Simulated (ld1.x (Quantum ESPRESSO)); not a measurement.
# A TM potential for Ce, from input to tests, part 2 of 2

Aim: build the potential from the settings below, then test how well it stands in for the atom: other configurations, scattering, ghost states and the plane-wave cutoff that it needs.

ld1.x (Quantum ESPRESSO) 7.5; LDA (PW92), scalar-relativistic. Earlier steps stand in the parts before.

## (3) Transferability test

File Ce.test.in:

```
 &input
   title='Ce', zed=58., rel=1, dft='PW', iswitch=2,
   config='[Xe] 4f1 5d1 6s1 6p0'
 /
 &test
   file_pseudo='Ce.UPF', nconf=10,
   configts(1)='4f1 5d1 6s1 6p0',
   configts(2)='4f1 5d1 6s2 6p0',
   configts(3)='4f1 5d1 6s0 6p0',
   configts(4)='4f1 5d0 6s0 6p0',
   configts(5)='4f2 5d0 6s2 6p0',
   configts(6)='4f1 5d1 6s0 6p1',
   configts(7)='4f0 5d2 6s2 6p0',
   configts(8)='4f1 5d1 6s1 6p1',
   configts(9)='4f1 5d1 6s1 6p0', lsdts(9)=1,
   configts(10)='4f1 5d1 6s2 6p0', lsdts(10)=1
 /
```

The run is started by

```console
ld1.x < Ce.test.in > Ce.test.out
```

Ce.test.out, the pseudopotential blocks, each with the warnings that came before it:

```text
     ---------------------- Testing the pseudopotential ----------------------

     Ce
     scalar relativistic calculation

     atomic number is 58.00   valence charge is  4.00
     dft =PW   lsd =0 sic =0 latt =0  beta=0.20 tr2=1.0E-14
     mesh =1255 r(mesh) = 100.94310 xmin = -7.00 dx = 0.01250

     n l     nl             e AE (Ry)        e PS (Ry)    De AE-PS (Ry)
     4 3     4F   1( 1.00)       -0.85223       -0.85223       -0.00000
     3 2     5D   1( 1.00)       -0.64305       -0.64305        0.00000
     1 0     6S   1( 1.00)       -0.64293       -0.64293       -0.00000
     2 1     6P   1( 0.00)       -0.41250       -0.41250       -0.00000

     eps = 5.3E-16  iter =  4

     Etot =  -17707.312153 Ry,   -8853.656076 Ha, -240920.255185 eV
     Etotps =    -5.000909 Ry,      -2.500455 Ha,     -68.040834 eV

     Ekin =      19.185891 Ry,       9.592946 Ha,     261.037346 eV
     Encl =     -21.852853 Ry,     -10.926426 Ha,    -297.323205 eV
     Ehrt =       3.269507 Ry,       1.634754 Ha,      44.483911 eV
     Ecxc =      -1.340067 Ry,      -0.670034 Ha,     -18.232545 eV
     Epseu=      -4.263387 Ry,      -2.131694 Ha,     -58.006341 eV

     ---------------------- End of pseudopotential test ----------------------

     ---------------------- Testing the pseudopotential ----------------------

     Ce
     scalar relativistic calculation

     atomic number is 58.00   valence charge is  4.00
     dft =PW   lsd =0 sic =0 latt =0  beta=0.20 tr2=1.0E-14
     mesh =1255 r(mesh) = 100.94310 xmin = -7.00 dx = 0.01250

     n l     nl             e AE (Ry)        e PS (Ry)    De AE-PS (Ry)
     4 3     4F   1( 1.00)       -0.41259       -0.40965       -0.00294
     3 2     5D   1( 1.00)       -0.23372       -0.23412        0.00040
     1 0     6S   1( 2.00)       -0.28525       -0.28706        0.00181
     2 1     6P   1( 0.00)       -0.10359       -0.10490        0.00130

     eps = 3.6E-17  iter = 10

     Etot =  -17707.772626 Ry,   -8853.886313 Ha, -240926.520240 eV
     Etotps =    -5.462779 Ry,      -2.731389 Ha,     -74.324890 eV
     dEtot_ae =      -0.460473 Ry
     dEtot_ps =      -0.461870 Ry,   Delta E=       0.001397 Ry

     Ekin =      19.081308 Ry,       9.540654 Ha,     259.614415 eV
     Encl =     -23.652774 Ry,     -11.826387 Ha,    -321.812380 eV
     Ehrt =       4.738431 Ry,       2.369216 Ha,      64.469641 eV
     Ecxc =      -1.629368 Ry,      -0.814684 Ha,     -22.168677 eV
     Epseu=      -4.000376 Ry,      -2.000188 Ha,     -54.427889 eV

     ---------------------- End of pseudopotential test ----------------------

     Warning: n=2, l=1 expected 0 nodes, found 1
     ---------------------- Testing the pseudopotential ----------------------

     Ce
     scalar relativistic calculation

     atomic number is 58.00   valence charge is  4.00
     dft =PW   lsd =0 sic =0 latt =0  beta=0.20 tr2=1.0E-14
     mesh =1255 r(mesh) = 100.94310 xmin = -7.00 dx = 0.01250

     n l     nl             e AE (Ry)        e PS (Ry)    De AE-PS (Ry)
     4 3     4F   1( 1.00)       -1.36116       -1.36268        0.00152
     3 2     5D   1( 1.00)       -1.10449       -1.09470       -0.00979  !
     1 0     6S   1( 0.00)       -1.02336       -1.00849       -0.01487  !
     2 1     6P   1( 0.00)       -0.74094       -0.78493        0.04399  !

     eps = 1.0E-16  iter =  7

     Etot =  -17706.478597 Ry,   -8853.239299 Ha, -240908.914082 eV
     Etotps =    -4.172200 Ry,      -2.086100 Ha,     -56.765674 eV
     dEtot_ae =       0.833556 Ry
     dEtot_ps =       0.828709 Ry,   Delta E=       0.004847 Ry

     Ekin =      19.321545 Ry,       9.660773 Ha,     262.883012 eV
     Encl =     -19.746258 Ry,      -9.873129 Ha,    -268.661533 eV
     Ehrt =       2.038235 Ry,       1.019117 Ha,      27.731594 eV
     Ecxc =      -1.061731 Ry,      -0.530865 Ha,     -14.445581 eV
     Epseu=      -4.723991 Ry,      -2.361995 Ha,     -64.273167 eV

     ---------------------- End of pseudopotential test ----------------------

     ---------------------- Testing the pseudopotential ----------------------

     Ce
     scalar relativistic calculation

     atomic number is 58.00   valence charge is  4.00
     dft =PW   lsd =0 sic =0 latt =0  beta=0.20 tr2=1.0E-14
     mesh =1255 r(mesh) = 100.94310 xmin = -7.00 dx = 0.01250

     n l     nl             e AE (Ry)        e PS (Ry)    De AE-PS (Ry)
     4 3     4F   1( 1.00)       -2.13040       -2.16655        0.03615  !
     3 2     5D   1( 0.00)       -1.74938       -1.63621       -0.11318  !
     1 0     6S   1( 0.00)       -1.52054       -1.40494       -0.11560  !
     2 1     6P   1( 0.00)       -1.17304       -1.17304        0.00000

     eps = 9.6E-15  iter =  6

     Etot =  -17705.057563 Ry,   -8852.528782 Ha, -240889.579930 eV
     Etotps =    -2.791961 Ry,      -1.395980 Ha,     -37.986562 eV
     dEtot_ae =       2.254590 Ry
     dEtot_ps =       2.208948 Ry,   Delta E=       0.045641 Ry

     Ekin =      18.256445 Ry,       9.128222 Ha,     248.391582 eV
     Encl =     -15.683622 Ry,      -7.841811 Ha,    -213.386550 eV
     Ehrt =       0.835739 Ry,       0.417869 Ha,      11.370808 eV
     Ecxc =      -0.686490 Ry,      -0.343245 Ha,      -9.340173 eV
     Epseu=      -5.514032 Ry,      -2.757016 Ha,     -75.022229 eV

     ---------------------- End of pseudopotential test ----------------------

     BEWARE! Errors in PS-KS equations
     Warning: n=1, l=0 expected 0 nodes, found 1
     Warning: n=3, l=2 expected 0 nodes, found 1
     Warning: n=4, l=3 expected 0 nodes, found 1
     ---------------------- Testing the pseudopotential ----------------------

     Ce
     scalar relativistic calculation

     atomic number is 58.00   valence charge is  4.00
     dft =PW   lsd =0 sic =0 latt =0  beta=0.20 tr2=1.0E-14
     mesh =1255 r(mesh) = 100.94310 xmin = -7.00 dx = 0.01250

     n l     nl             e AE (Ry)        e PS (Ry)    De AE-PS (Ry)
     4 3     4F   1( 2.00)       -0.05867       -0.00268       -0.05599  !
     3 2     5D   1( 0.00)       -0.16440       -0.16440        0.00000
     1 0     6S   1( 2.00)       -0.26060       -1.24764        0.98704  !
     2 1     6P   1( 0.00)       -0.09567       -0.09567        0.00000

     eps = 9.9E-15  iter = 38

     Etot =  -17707.801696 Ry,   -8853.900848 Ha, -240926.915763 eV
     Etotps =    -3.373476 Ry,      -1.686738 Ha,     -45.898474 eV
     dEtot_ae =      -0.489543 Ry
     dEtot_ps =       1.627434 Ry,   Delta E=      -2.116977 Ry

     Ekin =       0.567172 Ry,       0.283586 Ha,       7.716766 eV
     Encl =      -5.903819 Ry,      -2.951910 Ha,     -80.325553 eV
     Ehrt =       1.052056 Ry,       0.526028 Ha,      14.313951 eV
     Ecxc =      -0.597797 Ry,      -0.298899 Ha,      -8.133443 eV
     Epseu=       1.508913 Ry,       0.754456 Ha,      20.529805 eV

     ---------------------- End of pseudopotential test ----------------------

     ---------------------- Testing the pseudopotential ----------------------

     Ce
     scalar relativistic calculation

     atomic number is 58.00   valence charge is  4.00
     dft =PW   lsd =0 sic =0 latt =0  beta=0.20 tr2=1.0E-14
     mesh =1255 r(mesh) = 100.94310 xmin = -7.00 dx = 0.01250

     n l     nl             e AE (Ry)        e PS (Ry)    De AE-PS (Ry)
     4 3     4F   1( 1.00)       -0.93102       -0.92458       -0.00644  !
     3 2     5D   1( 1.00)       -0.70504       -0.69707       -0.00797  !
     1 0     6S   1( 0.00)       -0.68721       -0.68199       -0.00521  !
     2 1     6P   1( 1.00)       -0.45359       -0.45167       -0.00192

     eps = 1.8E-15  iter = 10

     Etot =  -17707.080522 Ry,   -8853.540261 Ha, -240917.103689 eV
     Etotps =    -4.770720 Ry,      -2.385360 Ha,     -64.908958 eV
     dEtot_ae =       0.231631 Ry
     dEtot_ps =       0.230189 Ry,   Delta E=       0.001442 Ry

     Ekin =      19.440241 Ry,       9.720120 Ha,     264.497950 eV
     Encl =     -21.701148 Ry,     -10.850574 Ha,    -295.259158 eV
     Ehrt =       3.088741 Ry,       1.544371 Ha,      42.024466 eV
     Ecxc =      -1.288365 Ry,      -0.644182 Ha,     -17.529095 eV
     Epseu=      -4.310190 Ry,      -2.155095 Ha,     -58.643122 eV

     ---------------------- End of pseudopotential test ----------------------

     ---------------------- Testing the pseudopotential ----------------------

     Ce
     scalar relativistic calculation

     atomic number is 58.00   valence charge is  4.00
     dft =PW   lsd =0 sic =0 latt =0  beta=0.20 tr2=1.0E-14
     mesh =1255 r(mesh) = 100.94310 xmin = -7.00 dx = 0.01250

     n l     nl             e AE (Ry)        e PS (Ry)    De AE-PS (Ry)
     4 3     4F   1( 0.00)       -0.86069       -0.66265       -0.19803  !
     3 2     5D   1( 2.00)       -0.30756       -0.34558        0.03802  !
     1 0     6S   1( 2.00)       -0.30446       -0.30459        0.00013
     2 1     6P   1( 0.00)       -0.10816       -0.10684       -0.00132

     eps = 5.9E-15  iter =  9

     Etot =  -17707.408666 Ry,   -8853.704333 Ha, -240921.568318 eV
     Etotps =    -5.168479 Ry,      -2.584240 Ha,     -70.320745 eV
     dEtot_ae =      -0.096513 Ry
     dEtot_ps =      -0.167570 Ry,   Delta E=       0.071057 Ry

     Ekin =       3.979501 Ry,       1.989751 Ha,      54.143870 eV
     Encl =     -13.916288 Ry,      -6.958144 Ha,    -189.340740 eV
     Ehrt =       4.303846 Ry,       2.151923 Ha,      58.556811 eV
     Ecxc =      -1.446978 Ry,      -0.723489 Ha,     -19.687136 eV
     Epseu=       1.911439 Ry,       0.955719 Ha,      26.006450 eV

     ---------------------- End of pseudopotential test ----------------------

     ---------------------- Testing the pseudopotential ----------------------

     Ce
     scalar relativistic calculation

     atomic number is 58.00   valence charge is  4.00
     dft =PW   lsd =0 sic =0 latt =0  beta=0.20 tr2=1.0E-14
     mesh =1255 r(mesh) = 100.94310 xmin = -7.00 dx = 0.01250

     n l     nl             e AE (Ry)        e PS (Ry)    De AE-PS (Ry)
     4 3     4F   1( 1.00)       -0.49619       -0.49858        0.00239
     3 2     5D   1( 1.00)       -0.30106       -0.30151        0.00045
     1 0     6S   1( 1.00)       -0.33321       -0.33477        0.00156
     2 1     6P   1( 1.00)       -0.14224       -0.14357        0.00133

     eps = 4.4E-15  iter =  9

     Etot =  -17707.586608 Ry,   -8853.793304 Ha, -240923.989341 eV
     Etotps =    -5.276301 Ry,      -2.638150 Ha,     -71.787731 eV
     dEtot_ae =      -0.274455 Ry
     dEtot_ps =      -0.275392 Ry,   Delta E=       0.000936 Ry

     Ekin =      19.310404 Ry,       9.655202 Ha,     262.731427 eV
     Encl =     -23.346202 Ry,     -11.673101 Ha,    -317.641263 eV
     Ehrt =       4.469929 Ry,       2.234965 Ha,      60.816482 eV
     Ecxc =      -1.558047 Ry,      -0.779023 Ha,     -21.198304 eV
     Epseu=      -4.152385 Ry,      -2.076192 Ha,     -56.496073 eV

     ---------------------- End of pseudopotential test ----------------------

     ---------------------- Testing the pseudopotential ----------------------

     Ce
     scalar relativistic calculation

     atomic number is 58.00   valence charge is  4.00
     dft =PW   lsd =1 sic =0 latt =0  beta=0.20 tr2=1.0E-14
     mesh =1255 r(mesh) = 100.94310 xmin = -7.00 dx = 0.01250

     n l     nl             e AE (Ry)        e PS (Ry)    De AE-PS (Ry)
     4 3     4F   1( 1.00)       -0.87599       -0.98010        0.10411  !
     3 2     5D   1( 1.00)       -0.67149       -0.69524        0.02375  !
     1 0     6S   1( 1.00)       -0.67100       -0.67496        0.00396
     2 1     6P   1( 0.00)       -0.43293       -0.43572        0.00279
     4 3     4F   2( 0.00)       -0.81445       -0.33158       -0.48286  !
     3 2     5D   2( 0.00)       -0.59602       -0.44221       -0.15381  !
     1 0     6S   2( 0.00)       -0.59189       -0.59189        0.00000
     2 1     6P   2( 0.00)       -0.37141       -0.33328       -0.03813  !

     eps = 3.8E-15  iter =  7

     Etot =  -17707.364843 Ry,   -8853.682422 Ha, -240920.972074 eV
     Etotps =    -5.185666 Ry,      -2.592833 Ha,     -70.554574 eV
     dEtot_ae =      -0.052690 Ry
     dEtot_ps =      -0.184756 Ry,   Delta E=       0.132066 Ry

     Ekin =      19.604479 Ry,       9.802239 Ha,     266.732520 eV
     Encl =     -22.219558 Ry,     -11.109779 Ha,    -302.312483 eV
     Ehrt =       3.328821 Ry,       1.664410 Ha,      45.290913 eV
     Ecxc =      -1.548318 Ry,      -0.774159 Ha,     -21.065934 eV
     Epseu=      -4.351090 Ry,      -2.175545 Ha,     -59.199591 eV

     ---------------------- End of pseudopotential test ----------------------

     BEWARE! Errors in PS-KS equations
     ---------------------- Testing the pseudopotential ----------------------

     Ce
     scalar relativistic calculation

     atomic number is 58.00   valence charge is  4.00
     dft =PW   lsd =1 sic =0 latt =0  beta=0.20 tr2=1.0E-14
     mesh =1255 r(mesh) = 100.94310 xmin = -7.00 dx = 0.01250

     n l     nl             e AE (Ry)        e PS (Ry)    De AE-PS (Ry)
     4 3     4F   1( 1.00)       -0.43591       -0.98010        0.54419  !
     3 2     5D   1( 1.00)       -0.25132       -0.69524        0.44391  !
     1 0     6S   1( 1.00)       -0.29585       -0.67496        0.37911  !
     2 1     6P   1( 0.00)       -0.10876       -0.10876        0.00000
     4 3     4F   2( 0.00)       -0.37959       -0.33158       -0.04800  !
     3 2     5D   2( 0.00)       -0.21031       -0.27340        0.06309  !
     1 0     6S   2( 1.00)       -0.27155       -0.63181        0.36026  !
     2 1     6P   2( 0.00)       -0.09708       -0.11768        0.02060  !

     eps = 5.8E-15  iter =102

     Etot =  -17707.796954 Ry,   -8853.898477 Ha, -240926.851239 eV
     Etotps =    -5.817475 Ry,      -2.908737 Ha,     -79.150779 eV
     dEtot_ae =      -0.484801 Ry
     dEtot_ps =      -0.816566 Ry,   Delta E=       0.331765 Ry

     Ekin =      18.972670 Ry,       9.486335 Ha,     258.136324 eV
     Encl =     -22.219558 Ry,     -11.109779 Ha,    -302.312487 eV
     Ehrt =       3.328821 Ry,       1.664410 Ha,      45.290912 eV
     Ecxc =      -1.548318 Ry,      -0.774159 Ha,     -21.065933 eV
     Epseu=      -4.351090 Ry,      -2.175545 Ha,     -59.199595 eV

     ---------------------- End of pseudopotential test ----------------------
```


Excitation and ionisation energies from 4f1 5d1 6s1 6p0, with the error of the potential. Spin-polarised rows fill open shells by Hund's rule and count from the unpolarised reference. A star marks tests that logged a warning.

| valence configuration | charge | ΔE all-electron (eV) | error AE − PS (meV) |
| --- | --- | --- | --- |
| 4f1 5d1 6s2 6p0 | 0 | -6.265 | +19 |
| 4f1 5d1 6s0 6p0 * | +2 | 11.341 | +66 |
| 4f1 5d0 6s0 6p0 | +3 | 30.675 | +621 |
| 4f1 5d1 6s0 6p1 | +1 | 3.152 | +20 |
| 4f0 5d2 6s2 6p0 | 0 | -1.313 | +967 |
| 4f1 5d1 6s1 6p1 | 0 | -3.734 | +13 |
| 4f1 5d1 6s1 6p0 (spin-polarised) | +1 | -0.717 | +1797 |

## (4) Logarithmic derivatives

Taken from the files of the generation run. The phase is arctan(r·u′/u) with u = r·R, unwrapped, with energies in Ry. A pole is an energy at which the radial function vanishes at the test radius. The pseudo phase is shifted by a multiple of π to meet the all-electron one at the reference energy. Levels narrower than the energy grid can be missing from the poles. The last column is the largest difference on the grid between −1 and +1 Ry.

| channel | radius (bohr) | reference (Ry) | poles AE | poles PS | window around the reference with phases within 0.05 rad (Ry) | largest difference near zero (rad) |
| --- | --- | --- | --- | --- | --- | --- |
| s | 3.39 | -0.64 | 1.20 | -2.39, 1.04 | -2.3 to 1.7 | 0.017 |
| p | 3.39 | -0.41 | -2.06, 2.19 | -0.07, 3.29 | -1.3 to -0.3 | 2.690 |
| d | 3.39 | -0.64 | -0.17, 3.99 | -0.17, 3.21 | below 1.0 | 0.025 |
| f | 3.39 | -0.85 | -0.83, 2.05 | -0.83, 2.14 | below 0.5 | 0.058 |

Phases (rad) along the scan:

```csv
E (Ry),p AE,p PS,f AE,f PS
-3.00,1.340,-1.756,1.400,1.400
-2.52,1.240,-1.777,1.384,1.384
-2.04,-1.594,-1.806,1.363,1.363
-1.56,-1.782,-1.847,1.330,1.330
-1.08,-1.877,-1.913,1.252,1.252
-0.60,-2.036,-2.045,-1.848,-1.847
-0.12,-2.526,-3.660,-2.008,-2.005
0.36,-3.895,-5.936,-2.445,-2.425
0.84,-4.424,-7.114,-3.936,-3.884
1.32,-4.587,-7.525,-4.496,-4.476
1.80,-4.668,-7.678,-4.660,-4.645
2.28,-4.722,-7.758,-4.752,-4.735
2.76,-4.767,-7.810,-4.836,-4.808
3.24,-4.814,-7.850,-4.959,-4.899
3.72,-4.875,-7.886,-5.329,-5.081
4.20,-4.981,-7.924,-7.030,-5.896
4.68,-5.275,-7.973,-7.585,-7.350
```

## (5) Cutoff and ghost test in a Bessel basis

A separate test, outside the generator: the pseudo-atom's Hamiltonian at the reference potential is diagonalised in spherical Bessel functions j_l(qr) that vanish at 20 bohr, with q² up to the cutoff.

All-electron valence levels (Ry): 6s -0.6429, 6p -0.4125, 5d -0.6431, 4f -0.8522. The lowest levels of each channel (Ry) by cutoff; the last column sums, over occupied levels, occupation times the distance from the level at 400 Ry. A positive value at high cutoff is not a bound level.

```
cutoff (Ry)      s #1     s #2     s #3     p #1     p #2     d #1     f #1  Σ f·Δε (mRy)
          8   -8.7703  -0.6415  -0.1991  -0.8858  -0.3239  -0.6218  -0.0905         784.4
         18  -12.8104  -0.6523  -0.6389  -3.1471  -0.4110  -0.6430  -0.0927         763.6
         40  -14.6440  -2.1079  -0.6429  -4.4789  -0.4124  -0.6431  -0.0988         753.4
         60  -14.7918  -2.3662  -0.6429  -4.6348  -0.4125  -0.6431  -0.3176         534.6
        110  -14.8075  -2.4073  -0.6429  -4.6576  -0.4125  -0.6431  -0.8478           4.4
        140  -14.8075  -2.4076  -0.6429  -4.6577  -0.4125  -0.6431  -0.8519           0.3
        180  -14.8075  -2.4076  -0.6429  -4.6577  -0.4125  -0.6431  -0.8521           0.1
        400  -14.8075  -2.4076  -0.6429  -4.6577  -0.4125  -0.6431  -0.8522           0.0
```

The sum stays within 10 mRy from 110 Ry and within 1 mRy from 140 Ry. The sum leaves out empty levels, which can need more. Ghost test: ghost states, bound below the all-electron valence or empty levels of the same l: s at -201.5 eV, p at -63.4 eV, s at -32.8 eV.

## (6) What came out

The summary covers parts 1 to 2.

```
                                                quantity                                             value
               cutoffs for 10 and 1 mRy, occupied levels                                 110 Ry and 140 Ry
                                            bound ghosts   s at -201.47 eV, p at -63.37 eV, s at -32.76 eV
         largest test error (AE − PS), unpolarised tests  +967 meV, for 4f0 5d2 6s2 6p0 (2 tests unsolved)
largest phase difference near zero energy, channels read                                         2.690 rad
```

In words: A bound ghost (s, p) makes it unfit for use: electrons can fall into a state that the atom doesn't have. The worst unpolarised test, 4f0 5d2 6s2 6p0, is off by 967 meV on 1.3 eV; by total energies transferability rates as poor. Of the tests 2 gave no usable energy difference, which is a warning in itself. By its cutoff, 110 Ry for the looser tolerance, it is hard. The slowest occupied level is 4f: taken alone it needs 140 Ry to come within 1 mRy, against 21 Ry for 6s. Near zero energy the largest phase difference among the channels read is 2.69 rad, in the p channel. The pseudo curves have poles with no partner nearby in the atom's: s at -2.39 Ry, p at -0.07 Ry. These are tests on the free atom; a crystal test is still owed.

The run behind this took 3.2 s (wall time) on one thread of Arm Neoverse V1. The machine was shared, so the time is rough.
